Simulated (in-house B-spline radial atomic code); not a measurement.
**Mt⁶⁰⁺: excited configurations**

Aim: the energies of several excited configurations of Mt⁶⁰⁺ above a reference configuration, each from its own self-consistent run.

The numbers are computed with in-house B-spline radial atomic code version 1 (Dirac-Hartree-Fock, average of configuration, Fermi nucleus, basis-set limit), except any that are marked as measured or tabulated.

## 1. The atom as given

```
element       : meitnerium (Z = 109)
charge        : +60
electrons     : 49
configuration : [Kr] 4d10 4f3
Hamiltonian   : Dirac-Coulomb
nucleus       : Fermi, rms radius 6.020 fm
```

The outer shells:

[Kr] 4d10 4f3
```
[Kr] core
4d [↑↓][↑↓][↑↓][↑↓][↑↓]
4f [↑ ][↑ ][↑ ][  ][  ][  ][  ]
```

The boxes draw the filling by Hund's rule, which heavy ions in jj coupling don't follow; these runs average over all states of the configuration.

The configuration is taken from the isoelectronic series, and need not be the lowest at this charge.

Settings of the run:

```ini
Z = 109
electrons = 49.0
configuration = [Kr] 4d10 4f3
hamiltonian = dirac
method = hf
spin_polarised = False
nucleus = fermi
rms_radius = 6.019619753085271
mass_number = 277
atomic_mass = 277.153525
speed_of_light = 137.035999084
```

The reference is known from an earlier run: -41213.357040 hartree in all. Up to eight levels, counted from the top:

```csv
orbital,occupation,energy (eV),<r> (bohr)
3d5/2,6,-8919.99,0.1130
4s1/2,2,-5634.86,0.2307
4p1/2,2,-5404.04,0.2256
4p3/2,4,-4673.79,0.2595
4d3/2,4,-4321.42,0.2480
4d5/2,6,-4192.34,0.2570
4f5/2,1.28571,-3796.60,0.2306
4f7/2,1.71429,-3756.54,0.2346
```

## 2. Configuration [Kr] 4d9 4f3 7s1

Settings: those of step 1 with these lines changed.

```diff
@@ -2,3 +2,3 @@
 electrons = 49.0
-configuration = [Kr] 4d10 4f3
+configuration = [Kr] 4d9 4f3 7s1
 hamiltonian = dirac
```

Main fields of the result record, rounded:

```text
status: converged
iterations: 8
energy [hartree]: {"total": -41108.0849073, "kinetic": 57878.8891608, "nuclear": -106613.984296, "coulomb": 8122.77192634, "exact_exchange": -495.761697996}
breit [hartree]: {"gaunt": 77.34328, "retardation": -7.77078, "frequency_dependence": -2.256758}
qed [hartree]: {"self_energy": 74.82895, "uehling": -25.29911, "wichmann_kroll": 1.573041}
recoil [hartree]: 0.04256296
total_with_corrections [hartree]: -40989.6237246
orbitals [hartree, bohr; first row names the columns]:
  - ["name", "occ", "eps", "<r>"]
  - ["1s1/2", 2.0, -6692.5638, 0.010342]
  - ["2s1/2", 2.0, -1446.5076, 0.042426]
  - ["2p1/2", 2.0, -1408.0539, 0.033242]
  - ["2p3/2", 4.0, -1065.9909, 0.046042]
  - ["3s1/2", 2.0, -474.2418, 0.11129]
  - ["3p1/2", 2.0, -456.40146, 0.10323]
  - ["3p3/2", 4.0, -372.22451, 0.12519]
  - ["3d3/2", 4.0, -345.35741, 0.10701]
  - ["3d5/2", 6.0, -330.49354, 0.11306]
  - ["4s1/2", 2.0, -209.11854, 0.2301]
  - ["4p1/2", 2.0, -200.61073, 0.22503]
  - ["4p3/2", 4.0, -173.60123, 0.25869]
  - ["4d3/2", 3.6, -160.82366, 0.24693]
  - ["4d5/2", 5.4, -156.04054, 0.25576]
  - ["4f5/2", 1.2857, -141.59158, 0.22943]
  - ["4f7/2", 1.7143, -140.1035, 0.23335]
  - ["7s1/2", 1.0, -50.613858, 0.90617]
sum_r [bohr^k]: {"-1": 978.7805, "1": 8.208621, "2": 2.581155}
energy_minus_base [hartree]: 105.272133
energy_minus_base_with_corrections [hartree]: 105.182627
```

Run time: 1.4 s. Hardware: 1 thread, shared host.

energy_minus_base is the energy less that of the reference run.

Radial density 4πr²n(r) and radial functions P(r) = rR(r):

```csv
r (bohr),4πr²n,4d5/2,4f7/2,7s1/2
0.00119,73.61,0.0001,0.0000,0.1977
0.00180,107.6,0.0004,0.0000,0.2306
0.00273,146.7,0.0014,0.0000,0.2526
0.00413,179.9,0.0045,0.0000,0.2471
0.00626,192.1,0.0138,0.0002,0.1900
0.00948,176.5,0.0409,0.0009,0.0581
0.0144,161.5,0.1152,0.0040,-0.1462
0.0217,188.9,0.2915,0.0168,-0.3318
0.0329,219.0,0.6530,0.0656,-0.3067
0.0499,185.0,1.1773,0.2249,0.0870
0.0756,199.6,1.4451,0.6407,0.4884
0.114,183.0,0.6206,1.4005,0.0687
0.173,105.3,-1.3337,2.1580,-0.6392
0.263,101.6,-2.2398,1.9743,0.3550
0.398,18.72,-1.0813,0.8536,0.3309
0.603,1.058,-0.1355,0.1183,-0.9012
0.913,1.737,-0.0025,0.0029,1.3179
1.38,0.2590,0.0000,0.0000,0.5089
2.09,7.968e-05,0.0000,0.0000,0.0089
3.17,7.256e-10,0.0000,0.0000,0.0000
```

Clear maxima of the radial density (full grid of the record): 0.0063, 0.033, 0.093, 0.21, 0.91 bohr.

## 3. [Kr] 4d9 4f3 8d1

Settings: those of step 2 with these lines changed.

```diff
@@ -2,3 +2,3 @@
 electrons = 49.0
-configuration = [Kr] 4d9 4f3 7s1
+configuration = [Kr] 4d9 4f3 8d1
 hamiltonian = dirac
```

Result record:

```text
status: converged
iterations: 8
energy [hartree]: {"total": -41090.306315, "kinetic": 57848.8160364, "nuclear": -106547.154217, "coulomb": 8103.63570217, "exact_exchange": -495.603836058}
breit [hartree]: {"gaunt": 77.3161, "retardation": -7.767792, "frequency_dependence": -2.257661}
qed [hartree]: {"self_energy": 74.78527, "uehling": -25.28284, "wichmann_kroll": 1.572126}
recoil [hartree]: 0.04251858
total_with_corrections [hartree]: -40971.8985894
orbitals [hartree, bohr; first row names the columns]:
  - ["name", "occ", "eps", "<r>"]
  - ["1s1/2", 2.0, -6693.0433, 0.010342]
  - ["2s1/2", 2.0, -1446.9225, 0.042426]
  - ["2p1/2", 2.0, -1408.4892, 0.033242]
  - ["2p3/2", 4.0, -1066.4121, 0.046041]
  - ["3s1/2", 2.0, -474.63223, 0.11129]
  - ["3p1/2", 2.0, -456.80369, 0.10322]
  - ["3p3/2", 4.0, -372.6218, 0.12518]
  - ["3d3/2", 4.0, -345.75936, 0.107]
  - ["3d5/2", 6.0, -330.89422, 0.11306]
  - ["4s1/2", 2.0, -209.48312, 0.2301]
  - ["4p1/2", 2.0, -200.98698, 0.22501]
  - ["4p3/2", 4.0, -173.9698, 0.25866]
  - ["4d3/2", 3.6, -161.19817, 0.24689]
  - ["4d5/2", 5.4, -156.41309, 0.25571]
  - ["4f5/2", 1.2857, -141.96947, 0.22939]
  - ["4f7/2", 1.7143, -140.4806, 0.2333]
  - ["8d3/2", 0.4, -33.085476, 1.3363]
  - ["8d5/2", 0.6, -32.667731, 1.354]
sum_r [bohr^k]: {"-1": 978.1669, "1": 8.648563, "2": 3.697679}
energy_minus_base [hartree]: 123.050725
energy_minus_base_with_corrections [hartree]: 122.907763
```

Wall time 1.4 s (1 thread, shared host).

## 4. [Kr] 4d10 4f2 8g1

Settings: those of step 3 with these lines changed.

```diff
@@ -2,3 +2,3 @@
 electrons = 49.0
-configuration = [Kr] 4d9 4f3 8d1
+configuration = [Kr] 4d10 4f2 8g1
 hamiltonian = dirac
```

Result record:

```text
status: converged
iterations: 8
energy [hartree]: {"total": -41104.73955, "kinetic": 57868.5091074, "nuclear": -106576.639871, "coulomb": 8102.50218363, "exact_exchange": -499.110969985}
breit [hartree]: {"gaunt": 77.42746, "retardation": -7.781199, "frequency_dependence": -2.259215}
qed [hartree]: {"self_energy": 74.79025, "uehling": -25.2819, "wichmann_kroll": 1.57207}
recoil [hartree]: 0.04257709
total_with_corrections [hartree]: -40986.2295083
orbitals [hartree, bohr; first row names the columns]:
  - ["name", "occ", "eps", "<r>"]
  - ["1s1/2", 2.0, -6692.7657, 0.010342]
  - ["2s1/2", 2.0, -1446.7856, 0.042431]
  - ["2p1/2", 2.0, -1408.3064, 0.033246]
  - ["2p3/2", 4.0, -1066.3088, 0.04605]
  - ["3s1/2", 2.0, -474.84009, 0.11131]
  - ["3p1/2", 2.0, -456.98357, 0.10324]
  - ["3p3/2", 4.0, -372.83137, 0.1252]
  - ["3d3/2", 4.0, -345.93757, 0.1069]
  - ["3d5/2", 6.0, -331.08816, 0.11294]
  - ["4s1/2", 2.0, -209.69377, 0.23001]
  - ["4p1/2", 2.0, -201.22932, 0.22492]
  - ["4p3/2", 4.0, -174.17265, 0.2585]
  - ["4d3/2", 4.0, -161.2708, 0.24689]
  - ["4d5/2", 6.0, -156.47545, 0.25572]
  - ["4f5/2", 0.85714, -142.20591, 0.22916]
  - ["4f7/2", 1.1429, -140.71091, 0.23307]
  - ["8g7/2", 0.44444, -30.002576, 1.3568]
  - ["8g9/2", 0.55556, -29.943566, 1.3601]
sum_r [bohr^k]: {"-1": 978.4374, "1": 8.678529, "2": 3.766977}
energy_minus_base [hartree]: 108.61749
energy_minus_base_with_corrections [hartree]: 108.576844
```

Run time: 1.5 s. Hardware: 1 thread, shared host.

## 5. [Kr] 4d10 4f2 5p1

Settings: those of step 4 with these lines changed.

```diff
@@ -2,3 +2,3 @@
 electrons = 49.0
-configuration = [Kr] 4d10 4f2 8g1
+configuration = [Kr] 4d10 4f2 5p1
 hamiltonian = dirac
```

Result record:

```text
status: converged
iterations: 8
energy [hartree]: {"total": -41177.1908593, "kinetic": 57958.5426387, "nuclear": -106817.117371, "coulomb": 8181.54623679, "exact_exchange": -500.162363301}
breit [hartree]: {"gaunt": 77.58998, "retardation": -7.806124, "frequency_dependence": -2.266531}
qed [hartree]: {"self_energy": 74.81536, "uehling": -25.28603, "wichmann_kroll": 1.572421}
recoil [hartree]: 0.04257238
total_with_corrections [hartree]: -41058.5292125
orbitals [hartree, bohr; first row names the columns]:
  - ["name", "occ", "eps", "<r>"]
  - ["1s1/2", 2.0, -6690.6424, 0.010342]
  - ["2s1/2", 2.0, -1444.8827, 0.042434]
  - ["2p1/2", 2.0, -1406.366, 0.033248]
  - ["2p3/2", 4.0, -1064.4319, 0.046053]
  - ["3s1/2", 2.0, -473.16372, 0.11133]
  - ["3p1/2", 2.0, -455.29454, 0.10326]
  - ["3p3/2", 4.0, -371.19119, 0.12523]
  - ["3d3/2", 4.0, -344.24591, 0.10694]
  - ["3d5/2", 6.0, -329.41096, 0.11298]
  - ["4s1/2", 2.0, -208.25452, 0.23015]
  - ["4p1/2", 2.0, -199.78931, 0.22507]
  - ["4p3/2", 4.0, -172.78414, 0.25878]
  - ["4d3/2", 4.0, -159.84235, 0.24723]
  - ["4d5/2", 6.0, -155.05964, 0.25608]
  - ["4f5/2", 0.85714, -140.74354, 0.22954]
  - ["4f7/2", 1.1429, -139.25387, 0.23345]
  - ["5p1/2", 0.33333, -109.68407, 0.40556]
  - ["5p3/2", 0.66667, -98.803847, 0.45215]
sum_r [bohr^k]: {"-1": 980.6437, "1": 7.76315, "2": 1.89443}
energy_minus_base [hartree]: 36.1661811
energy_minus_base_with_corrections [hartree]: 36.2771394
```

It took 1.2 s on 1 thread, shared host.

## 6. Configuration [Kr] 4d10 4f2 8f1

Settings: those of step 5 with these lines changed.

```diff
@@ -2,3 +2,3 @@
 electrons = 49.0
-configuration = [Kr] 4d10 4f2 5p1
+configuration = [Kr] 4d10 4f2 8f1
 hamiltonian = dirac
```

Result record:

```text
status: converged
iterations: 8
energy [hartree]: {"total": -41105.9829884, "kinetic": 57869.8040684, "nuclear": -106579.352267, "coulomb": 8102.71355225, "exact_exchange": -499.148341654}
breit [hartree]: {"gaunt": 77.43403, "retardation": -7.782846, "frequency_dependence": -2.259163}
qed [hartree]: {"self_energy": 74.78983, "uehling": -25.28178, "wichmann_kroll": 1.572062}
recoil [hartree]: 0.04255848
total_with_corrections [hartree]: -40987.4682965
orbitals [hartree, bohr; first row names the columns]:
  - ["name", "occ", "eps", "<r>"]
  - ["1s1/2", 2.0, -6692.7395, 0.010342]
  - ["2s1/2", 2.0, -1446.7579, 0.042431]
  - ["2p1/2", 2.0, -1408.2789, 0.033246]
  - ["2p3/2", 4.0, -1066.2813, 0.04605]
  - ["3s1/2", 2.0, -474.82956, 0.11131]
  - ["3p1/2", 2.0, -456.97072, 0.10324]
  - ["3p3/2", 4.0, -372.82619, 0.1252]
  - ["3d3/2", 4.0, -345.92625, 0.1069]
  - ["3d5/2", 6.0, -331.07865, 0.11294]
  - ["4s1/2", 2.0, -209.70727, 0.23002]
  - ["4p1/2", 2.0, -201.24201, 0.22493]
  - ["4p3/2", 4.0, -174.18713, 0.25851]
  - ["4d3/2", 4.0, -161.28395, 0.2469]
  - ["4d5/2", 6.0, -156.48898, 0.25573]
  - ["4f5/2", 0.85714, -142.21774, 0.22916]
  - ["4f7/2", 1.1429, -140.7232, 0.23306]
  - ["8f5/2", 0.42857, -31.293258, 1.3637]
  - ["8f7/2", 0.57143, -31.153631, 1.3705]
sum_r [bohr^k]: {"-1": 978.4623, "1": 8.687662, "2": 3.783807}
energy_minus_base [hartree]: 107.374052
energy_minus_base_with_corrections [hartree]: 107.338055
```

Wall time 1.4 s (1 thread, shared host).

## 7. The excitation energies

| net move | configuration | energy above the reference (eV) | with Breit, QED, recoil (eV) | largest <r> (bohr) |
| --- | --- | --- | --- | --- |
| 4f → 5p | [Kr] 4d10 4f2 5p1 | 984.13 | 987.15 | 0.452 |
| 4d → 7s | [Kr] 4d9 4f3 7s1 | 2864.60 | 2862.17 | 0.906 |
| 4f → 8f | [Kr] 4d10 4f2 8f1 | 2921.80 | 2920.82 | 1.37 |
| 4f → 8g | [Kr] 4d10 4f2 8g1 | 2955.63 | 2954.53 | 1.36 |
| 4d → 8d | [Kr] 4d9 4f3 8d1 | 3348.38 | 3344.49 | 1.35 |

Quantum defects of the promoted electron, δ = n − ζ/√(−2ε) with ζ = 61 and ε its orbital energy in hartree:

| promotion | δ |
| --- | --- |
| 4f → 5p | 0.738 |
| 4d → 7s | 0.937 |
| 4f → 8f | 0.280 |
| 4f → 8g | 0.121 |
| 4d → 8d | 0.473 |

The energies run from 984.13 eV (4f → 5p) to 3348.38 eV (4d → 8d). Two partly filled shells share a symmetry and can mix in the average, which may lower the energy, for: 4f → 8f; 4d → 8d. These are averages over configurations, without correlation, not spectroscopic levels.
